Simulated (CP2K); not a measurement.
# InHF2 (SMILES [F][InH][F]): revPBE-D3(BJ)/TZV2P-MOLOPT-PBE-GTH (core potential)

What is the energy change on altering one bond length of InHF2 at revPBE-D3(BJ)/TZV2P-MOLOPT-PBE-GTH (core potential)? 

The results are computed with CP2K 2026.2.

## (1) Starting point

InHF2 has 4 atoms, charge 0, and is taken as a singlet. SMILES: `[F][InH][F]`. Geometry: relaxed at PBE0-D4/def2-TZVP.

Bond lengths: F1–In2 1.935 Å, In2–F3 1.935 Å, In2–H4 1.681 Å. Angles: F1–In2–F3 106.8°, F1–In2–H4 126.6°, F3–In2–H4 126.6°.

## (2) The energy at revPBE-D3(BJ)/TZV2P-MOLOPT-PBE-GTH (core potential)

The input, mol.inp:

```
&GLOBAL
  PROJECT mol
  RUN_TYPE ENERGY
  PRINT_LEVEL MEDIUM
&END
&FORCE_EVAL
  METHOD Quickstep
  &DFT
    BASIS_SET_FILE_NAME BASIS_MOLOPT_UZH
    POTENTIAL_FILE_NAME POTENTIAL_UZH
    CHARGE 0
    MULTIPLICITY 1
    &QS
      METHOD GPW
      EPS_DEFAULT 1.0E-10
    &END
    &MGRID
      CUTOFF 400
      REL_CUTOFF 50
      NGRIDS 4
    &END
    &POISSON
      PERIODIC NONE
      POISSON_SOLVER MULTIPOLE
    &END
    &SCF
      SCF_GUESS ATOMIC
      EPS_SCF 1.0E-06
      MAX_SCF 100
      ADDED_MOS 3
      &DIAGONALIZATION
        ALGORITHM STANDARD
      &END
      &MIXING
        METHOD BROYDEN_MIXING
        ALPHA 0.3
        NBUFFER 8
      &END
    &END
    &XC
      &XC_FUNCTIONAL
        &PBE
          PARAMETRIZATION REVPBE
        &END
      &END
      &VDW_POTENTIAL
        POTENTIAL_TYPE PAIR_POTENTIAL
        &PAIR_POTENTIAL
          TYPE DFTD3(BJ)
          PARAMETER_FILE_NAME dftd3.dat
          REFERENCE_FUNCTIONAL revPBE
          R_CUTOFF 15
        &END
      &END
    &END
    &PRINT
      &MOMENTS
        PERIODIC F
        REFERENCE COM
        MAX_MOMENT 1
      &END
      &MO ON
        ENERGIES T
        OCCUPATION_NUMBERS T
        NDIGITS 6
        &EACH
          QS_SCF 0
        &END
        ADD_LAST NUMERIC
      &END
      &HIRSHFELD OFF
      &END
    &END
  &END
  &SUBSYS
    &CELL
      ABC [angstrom] 10 9.5 8.8
      PERIODIC NONE
    &END
    &COORD
      F     -1.694300    -0.668800     0.241700
      In     0.043800     0.113800    -0.088400
      F      1.340800    -1.004700     0.811200
      H      0.365400     1.499400    -0.984800
    &END
    &TOPOLOGY
      &CENTER_COORDINATES
      &END
    &END
    &KIND F
      BASIS_SET TZV2P-MOLOPT-PBE-GTH-q7
      POTENTIAL GTH-PBE-q7
    &END
    &KIND In
      BASIS_SET TZV2P-MOLOPT-PBE-GTH-q13
      POTENTIAL GTH-PBE-q13
    &END
    &KIND H
      BASIS_SET TZV2P-MOLOPT-PBE-GTH-q1
      POTENTIAL GTH-PBE-q1
    &END
  &END
&END
```

On the command line:

```sh
$ OMP_NUM_THREADS=1 cp2k.psmp -i mol.inp > mol.out 2>&1
```

Output:

```text
CP2K| version string:                                       CP2K version 2026.2
 CP2K| Input file name                                                   mol.inp

 GLOBAL| Basis set file name                                    BASIS_MOLOPT_UZH
 GLOBAL| Potential file name                                       POTENTIAL_UZH
 GLOBAL| Coordinate file name                                      __STD_INPUT__
 GLOBAL| Method name                                                        CP2K
 GLOBAL| Project name                                                        mol
 GLOBAL| Run type                                                         ENERGY
 GLOBAL| FFT library                                                       FFTW3
 GLOBAL| Diagonalization library                                       ScaLAPACK
 GLOBAL| Global print level                                               MEDIUM
 GLOBAL| Total number of message passing processes                             1
 GLOBAL| Number of threads for this process                                    1
 GLOBAL| CPU model name                                                  UNKNOWN

 CELL| Volume [angstrom^3]:                                           836.000000
 CELL| Vector a [angstrom]:      10.000     0.000     0.000   |a| =    10.000000
 CELL| Vector b [angstrom]:       0.000     9.500     0.000   |b| =     9.500000
 CELL| Vector c [angstrom]:       0.000     0.000     8.800   |c| =     8.800000
 CELL| Angle (b,c), alpha [degree]:                                    90.000000
 CELL| Angle (a,c), beta  [degree]:                                    90.000000
 CELL| Angle (a,b), gamma [degree]:                                    90.000000
 CELL| Numerically orthorhombic:                                             YES
 CELL| Periodicity                                                          NONE

 GENERATE|  Preliminary Number of Bonds generated:                             0
 GENERATE|  Achieved consistency in connectivity generation.

 PW_GRID| Information for grid number                                          1
 PW_GRID| Cutoff [a.u.]                                                     31.8
 PW_GRID| spherical cutoff:                                                   NO
 PW_GRID|   Bounds   1              0      49                Points:          50
 PW_GRID|   Bounds   2              0      49                Points:          50
 PW_GRID|   Bounds   3              0      49                Points:          50
 PW_GRID| Volume element (a.u.^3)  0.4513E-01     Volume (a.u.^3)      5641.6077
 PW_GRID| Grid span                                                    HALFSPACE

 DFT| Spin restricted Kohn-Sham (RKS) calculation                            RKS
 DFT| Multiplicity                                                             1
 DFT| Number of spin states                                                    1
 DFT| Charge                                                                   0
 DFT| Self-interaction correction (SIC)                                       NO
 DFT| Cutoffs: density                                              1.000000E-10
 DFT|          gradient                                             1.000000E-10
 DFT|          tau                                                  1.000000E-10
 DFT|          cutoff_smoothing_range                               0.000000E+00
 DFT| XC density smoothing                                                  NONE
 DFT| XC derivatives                                                          PW

 FUNCTIONAL| PBE:

 vdW POTENTIAL|                                                   Pair Potential
 vdW POTENTIAL|          DFT-D3 (Version 3.1)
 vdW POTENTIAL|          Potential Form: S. Grimme et al, JCP 132: 154104 (2010)
 vdW POTENTIAL|          BJ Damping: S. Grimme et al, JCC 32: 1456 (2011)
 vdW POTENTIAL|          Cutoff Radius [Bohr]:                             28.35
 vdW POTENTIAL|          s6 Scaling Factor:                               1.0000
 vdW POTENTIAL|          a1 Damping Factor:                               0.5238
 vdW POTENTIAL|          s8 Scaling Factor:                               2.3550
 vdW POTENTIAL|          a2 Damping Factor:                               3.5016
 vdW POTENTIAL|          Cutoff for CN calculation:                   0.1000E-05

 QS| Method:                                                                 GPW
 QS| Density plane wave grid type                        NON-SPHERICAL FULLSPACE
 QS| Number of grid levels:                                                    4
 QS| Density cutoff [a.u.]:                                                200.0
 QS| Multi grid cutoff [a.u.]: 1) grid level                               200.0
 QS|                           2) grid level                                66.7
 QS|                           3) grid level                                22.2
 QS|                           4) grid level                                 7.4
 QS| Grid level progression factor:                                          3.0
 QS| Relative density cutoff [a.u.]:                                        25.0
 QS| Interaction thresholds: eps_pgf_orb:                                1.0E-05
 QS|                         eps_filter_matrix:                          0.0E+00
 QS|                         eps_core_charge:                            1.0E-12
 QS|                         eps_rho_gspace:                             1.0E-10
 QS|                         eps_rho_rspace:                             1.0E-10
 QS|                         eps_gvg_rspace:                             1.0E-05
 QS|                         eps_ppl:                                    1.0E-02
[... 139 lines left out ...]
  Step     Update method      Time    Convergence         Total energy    Change
[... 1 line left out ...]
  Decoupling Energy:                                               0.0000355779
[... 1 line left out ...]
  Decoupling Energy:                                               0.0000614059
[... 1 line left out ...]
  Decoupling Energy:                                               0.0001002870
[... 1 line left out ...]
  Decoupling Energy:                                               0.0002090423
[... 1 line left out ...]
  Decoupling Energy:                                               0.0002605506
[... 1 line left out ...]
  Decoupling Energy:                                               0.0003256161
[... 1 line left out ...]
  Decoupling Energy:                                               0.0003779470
[... 1 line left out ...]
  Decoupling Energy:                                               0.0004165925
[... 1 line left out ...]
  Decoupling Energy:                                               0.0004275276
[... 1 line left out ...]
  Decoupling Energy:                                               0.0004337269
[... 1 line left out ...]
  Decoupling Energy:                                               0.0004340064
[... 1 line left out ...]
  Decoupling Energy:                                               0.0004332000
[... 1 line left out ...]
  Decoupling Energy:                                               0.0004329932
[... 1 line left out ...]
  Decoupling Energy:                                               0.0004330051
[... 1 line left out ...]
  Decoupling Energy:                                               0.0004330943
[... 1 line left out ...]
  Decoupling Energy:                                               0.0004331189
[... 1 line left out ...]
  Decoupling Energy:                                               0.0004331212
[... 1 line left out ...]
  Decoupling Energy:                                               0.0004331056
[... 1 line left out ...]
  Decoupling Energy:                                               0.0004330897
[... 1 line left out ...]
  Decoupling Energy:                                               0.0004330784
[... 1 line left out ...]
  Decoupling Energy:                                               0.0004330747
[... 1 line left out ...]
  Decoupling Energy:                                               0.0004330734
[... 2 lines left out ...]
  *** SCF run converged in    22 steps ***

  Electronic density on regular grids:        -27.9999999628        0.0000000372
  Core density on regular grids:               27.9999999984       -0.0000000016
  Total charge density on r-space grids:        0.0000000357
  Total charge density g-space grids:           0.0000000357

  Overlap energy of the core charge distribution:               0.00000009217676
  Self energy of the core charge distribution:               -220.07512151634245
  Core Hamiltonian energy:                                     65.02897732285915
  Hartree energy:                                              66.77543370553626
  Exchange-correlation energy:                                -17.19795568294055
  Dispersion energy:                                           -0.00321277414520

  Total energy:                                              -105.47187885285602

 MO| EIGENVALUES AND OCCUPATION NUMBERS
 MO|
 MO|  Index      Eigenvalue [a.u.]        Eigenvalue [eV]             Occupation
 MO|      1              -1.022098             -27.812710               2.000000
 MO|      2              -1.021370             -27.792879               2.000000
 MO|      3              -0.741027             -20.164368               2.000000
[... 13 lines of this table left out ...]
 MO|     17              -0.020173              -0.548947               0.000000
 MO| Sum:                                                              28.000000
 MO| E(Fermi):           -0.302066 a.u.         -8.219628 eV
 MO| Band gap:            0.203699 a.u.          5.542922 eV

 !-----------------------------------------------------------------------------!
                     Mulliken Population Analysis

 #  Atom  Element  Kind  Atomic population                           Net charge
       1     F        1          7.516233                             -0.516233
       2     In       2         11.881120                              1.118880
       3     F        1          7.516620                             -0.516620
       4     H        3          1.086027                             -0.086027
 # Total charge                             28.000000                 -0.000000

 !-----------------------------------------------------------------------------!

 ELECTRIC/MAGNETIC MOMENTS
  Reference Point [Bohr]              9.76644057      8.29727240      8.58768001
  Charges
    Electronic=    -28.00000000    Core=    28.00000000    Total=    -0.00000000
  Dipoles are based on the traditional operator.
  Dipole moment [Debye]
    X=  0.6420051E+00 Y=  0.2757014E+01 Z= -0.1791849E+01  Total=      3.3502265

 ENERGY| Total FORCE_EVAL ( QS ) energy [hartree]           -105.471878852856022

 MEMORY| Estimated peak process memory [MiB]                                1240

 -------------------------------------------------------------------------------
 ----                             MULTIGRID INFO                            ----
 -------------------------------------------------------------------------------
 count for grid        1:          38797          cutoff [a.u.]          200.00
 count for grid        2:          22405          cutoff [a.u.]           66.67
 count for grid        3:          13536          cutoff [a.u.]           22.22
 count for grid        4:           5602          cutoff [a.u.]            7.41
 total gridlevel count  :          80340

 -------------------------------------------------------------------------------
 -                                                                             -
 -                                T I M I N G                                  -
 -                                                                             -
 -------------------------------------------------------------------------------
 SUBROUTINE                       CALLS  ASD         SELF TIME        TOTAL TIME
                                MAXIMUM       AVERAGE  MAXIMUM  AVERAGE  MAXIMUM
 CP2K                                 1  1.0    0.054    0.054   26.772   26.772
 qs_energies                          1  2.0    0.000    0.000   26.230   26.230
 scf_env_do_scf                       1  3.0    0.000    0.000   25.728   25.728
 scf_env_do_scf_inner_loop           22  4.0    0.002    0.002   25.728   25.728
 qs_ks_update_qs_env                 22  5.0    0.000    0.000   19.299   19.299
 rebuild_ks_matrix                   22  6.0    0.000    0.000   19.298   19.298
 qs_ks_build_kohn_sham_matrix        22  7.0    0.003    0.003   19.298   19.298
 qs_vxc_create                       22  8.0    0.000    0.000   15.362   15.362
 xc_vxc_pw_create                    22  9.0    0.172    0.172   15.361   15.361
 fft_wrap_pw1pw2                    401 10.1    0.007    0.007   12.875   12.875
 fft_wrap_pw1pw2_200                266 11.4    0.075    0.075   12.459   12.459
 xc_rho_set_and_dset_create          22 10.0    0.116    0.116    9.935    9.935
 fft3d_s                            402 12.1    7.696    7.696    7.707    7.707
 xc_functional_eval                  22 11.0    0.000    0.000    7.020    7.020
 pbe_lda_eval                        22 12.0    7.020    7.020    7.020    7.020
 -------------------------------------------------------------------------------

 -------------------------------------------------------------------------------
```

It took 27 s on 1 thread of Arm Neoverse V1, shared host; peak memory 1.2 GiB.

(Continued in part 2 of 2.)
